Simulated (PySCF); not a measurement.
# C2H10BBrSi2: the cost of one run

Programs: PySCF 2.14.0, with density-fitted response routines of our own. Each step states its level of theory. These are calculated values for one molecule in the gas phase, unless marked as measured. Atoms are numbered from 0 throughout.

### Step 1. The starting structure

16 atoms, charge 0, multiplicity 1; geometry from: GFN2-xTB.

Bonds of the start (Å): C0–B1 1.57, B1–C2 1.55, C2–Si3 1.91, Si3–Si4 2.31, Si4–Br5 2.24, C0–H6 1.09, C0–H7 1.09, C0–H8 1.09, B1–H9 1.17, C2–H10 1.09, C2–H11 1.09, Si3–H12 1.47, Si3–H13 1.47, Si4–H14 1.46, Si4–H15 1.46.

### Step 2. Ultraviolet spectrum: CAM-B3LYP/def2-SVPD

Job settings and geometry (Å):

```
{"job": {"kind": "uv", "xc": "CAM-B3LYP", "basis": "def2-SVPD", "nstates": 8, "ntriplets": 3}, "charge": 0, "multiplicity": 1}
C     -1.814985     1.070269     0.248965
B     -1.589342    -0.440180    -0.134762
C     -0.544263    -0.848164    -1.205815
Si     1.127812    -1.185462    -0.341697
Si     1.804253     0.694215     0.820330
Br     3.945720     0.430073     1.408126
H     -1.795979     1.227550     1.326930
H     -1.109269     1.763529    -0.205770
H     -2.811789     1.375851    -0.071097
H     -2.196478    -1.269697     0.432174
H     -0.798594    -1.766948    -1.732018
H     -0.363337    -0.077136    -1.956072
H      1.009663    -2.335446     0.566811
H      2.101470    -1.554956    -1.382807
H      1.855903     1.968801     0.103298
H      1.171616     0.956646     2.111994
```

With the program's defaults for keys left out, this is: TDDFT CAM-B3LYP/def2-SVPD, vertical, gas phase, core orbitals frozen in the response.

Launch:

```
> OMP_NUM_THREADS=1 python probes_run.py task.json out
```

One launch serves the whole session: the jobs run in the order shown.

**Question.** How long does this job take on 1 thread of Intel Xeon at 2.50GHz, shared host, and how much memory does it need?

About 2 min, with a peak of 1 GiB.
